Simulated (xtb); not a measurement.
# GFN1-xTB (GBSA ch2cl2, surface grid tight) run of CH3AlBrNO (SMILES [NH2][Al]([Br])[CH]=O)

Wanted: a geometry optimisation of CH3AlBrNO. 

The calculation is run with xtb 6.7.1.

## (1) Starting point

CH3AlBrNO: 8 atoms, total charge 0, spin state singlet. SMILES: `[NH2][Al]([Br])[CH]=O`. The shape was relaxed beforehand at GFN1-xTB. This is one conformer, not always the lowest. The run starts from this shape.

Bond lengths: N1–Al2 1.801 Å, Al2–Br3 2.316 Å, Al2–C4 1.994 Å, C4–O5 1.210 Å, N1–H6 1.013 Å, N1–H7 1.013 Å, C4–H8 1.119 Å. Angles: N1–Al2–Br3 117.0°, N1–Al2–C4 117.7°, Br3–Al2–C4 122.7°, Al2–C4–O5 116.1°, Al2–N1–H6 121.5°, Al2–N1–H7 119.9°, Al2–C4–H8 125.4°, O5–C4–H8 118.5°, H6–N1–H7 107.2°.

## (2) A geometry optimisation at GFN1-xTB (GBSA ch2cl2, surface grid tight)

Contents of xtb.inp:

```
$gbsa
   gbsagrid=tight
$end
```

Contents of struc.xyz:

```xyz
8
start
N     -0.51499900     0.55730900     1.43085900
Al     0.56907500    -0.15292200     0.18071200
Br     2.42587200    -1.31271700     0.93648800
C     -0.15730100    -0.36423000    -1.66422700
O     -1.22038200     0.17045800    -1.88112200
H     -0.15601500     0.88355300     2.32046600
H     -1.25499600     1.19243600     1.15539300
H      0.30874600    -0.97387700    -2.47857000
```

Launch:

```sh
$ xtb struc.xyz --opt --input xtb.inp --gfn 1 --gbsa ch2cl2 > run.log
```

The log of the run:

```text
* xtb version 6.7.1
[...]
      * Solvation model:               GBSA
        Solvent                        ch2cl2
[...]
        Solvent mass                       8.4930E+01 g/mol
[...]
          :  # basis functions                  38          :
[...]
          :  # electrons                        28          :
[...]
          :  Hamiltonian                  GFN1-xTB          :
[...]
          :  net charge                          0          :
          :  unpaired electrons                  0          :
[...]
   *** convergence criteria satisfied after 10 iterations ***
[...]
   *** GEOMETRY OPTIMIZATION CONVERGED AFTER 61 ITERATIONS ***
[...]
   *** convergence criteria satisfied after 3 iterations ***
[...]
         ::                     SUMMARY                     ::
         :::::::::::::::::::::::::::::::::::::::::::::::::::::
         :: total energy             -16.861312505074 Eh    ::
         :: total w/o Gsasa/hb       -16.854810645083 Eh    ::
         :: gradient norm              0.000440665173 Eh/a0 ::
         :: HOMO-LUMO gap              2.323520112533 eV    ::
         ::.................................................::
         :: SCC energy               -16.969106769018 Eh    ::
         :: -> electrostatic           0.068601895542 Eh    ::
         :: -> Gsolv                  -0.017238390942 Eh    ::
         ::    -> Gelec               -0.010736530951 Eh    ::
         ::    -> Gsasa               -0.010047736621 Eh    ::
         ::    -> Ghb                  0.000000000000 Eh    ::
         ::    -> Gshift               0.003545876630 Eh    ::
         :: repulsion energy           0.110519015927 Eh    ::
         :: dispersion energy         -0.002724750827 Eh    ::
         :: halogen bond corr.        -0.000000001156 Eh    ::
[...]
        14        2.0000           -0.4038988             -10.9906 (HOMO)
        15                         -0.3185110              -8.6671 (LUMO)
[...]
     #   Z sym  total        # sym  WBO       # sym  WBO       # sym  WBO
 ---------------------------------------------------------------------------
     1   7 N    3.103 --     2 Al   1.082     7 H    0.912     6 H    0.909
                             4 C    0.104
     2  13 Al   3.501 --     3 Br   1.286     1 N    1.082     4 C    0.739
                             5 O    0.297
     3  35 Br   1.456 --     2 Al   1.286
     4   6 C    3.620 --     5 O    1.765     8 H    0.934     2 Al   0.739
                             1 N    0.104
     5   8 O    2.143 --     4 C    1.765     2 Al   0.297
     6   1 H    0.954 --     1 N    0.909
     7   1 H    0.954 --     1 N    0.912
     8   1 H    1.018 --     4 C    0.934
 ---------------------------------------------------------------------------
[...]
          | TOTAL ENERGY              -16.861312505074 Eh   |
          | GRADIENT NORM               0.000440665173 Eh/α |
          | HOMO-LUMO GAP               2.323520112533 eV   |
           -------------------------------------------------
[...]
```

Standard error:

```text
normal termination of xtb
```

It also wrote xtbopt.xyz:

```text
8
 energy: -16.861312505074 gnorm: 0.000440665173 xtb: 6.7.1
N           -0.58932866184719        0.61607429307026        1.38592154050599
Al           0.60512434944929        0.02604038939055        0.14168264938012
Br           2.16156880566788       -1.48110484873412        0.95241940117330
C           -0.04801301504059       -0.29395117069101       -1.68916235012232
O           -0.81827572053753       -1.20649198497498       -1.41329636194295
H           -0.16027434257012        0.91198609696567        2.25791668181328
H           -1.17552595665061        1.39697995523552        1.10952677160305
H            0.02472454152885        0.03047726973813       -2.74500933241052
```

Wall time 0.95 s (1 thread of Intel Xeon at 2.70GHz, shared host).

Steps, from the record of the run:

```csv
step,energy from the first frame kept (eV)
0,0.0000
3,-0.0049
6,-0.0074
9,-0.0090
12,-0.0101
15,-0.0114
18,-0.0120
21,-0.0124
24,-0.0133
27,-0.0140
30,-0.0136
33,0.2065
36,-0.0221
39,-0.0234
42,-0.0260
45,-0.0047
48,-0.0377
51,-0.0465
54,-0.0512
57,-0.0541
60,-0.0547
```

After the run. Bond lengths: N1–Al2 1.823 Å, Al2–Br3 2.313 Å, Al2–C4 1.970 Å, C4–O5 1.226 Å, N1–H6 1.016 Å, N1–H7 1.015 Å, C4–H8 1.107 Å. Angles: N1–Al2–Br3 114.4°, N1–Al2–C4 118.0°, Br3–Al2–C4 116.3°, Al2–C4–O5 96.9°, Al2–N1–H6 113.8°, Al2–N1–H7 116.2°, Al2–C4–H8 144.8°, O5–C4–H8 118.3°, H6–N1–H7 104.7°.

## (3) Outcome

At GFN1-xTB (GBSA ch2cl2, surface grid tight):

| quantity | value |
| --- | --- |
| total energy at the end | -16.86131 Eh |
| dipole moment | 6.74 D |
| HOMO energy | -10.99 eV |
| LUMO energy | -8.67 eV |
| HOMO–LUMO gap | 2.32 eV |
| dispersion energy | -7.15 kJ/mol |
| solvent term in the energy | -45.3 kJ/mol |

In words: At the final geometry: Bond lengths: N1–Al2 1.823 Å, Al2–Br3 2.313 Å, Al2–C4 1.970 Å, C4–O5 1.226 Å, N1–H6 1.016 Å, N1–H7 1.015 Å, C4–H8 1.107 Å. Angles: N1–Al2–Br3 114.4°, N1–Al2–C4 118.0°, Br3–Al2–C4 116.3°, Al2–C4–O5 96.9°, Al2–N1–H6 113.8°, Al2–N1–H7 116.2°, Al2–C4–H8 144.8°, O5–C4–H8 118.3°, H6–N1–H7 104.7°. The optimisation took 61 steps and changed the energy by -0.055 eV.
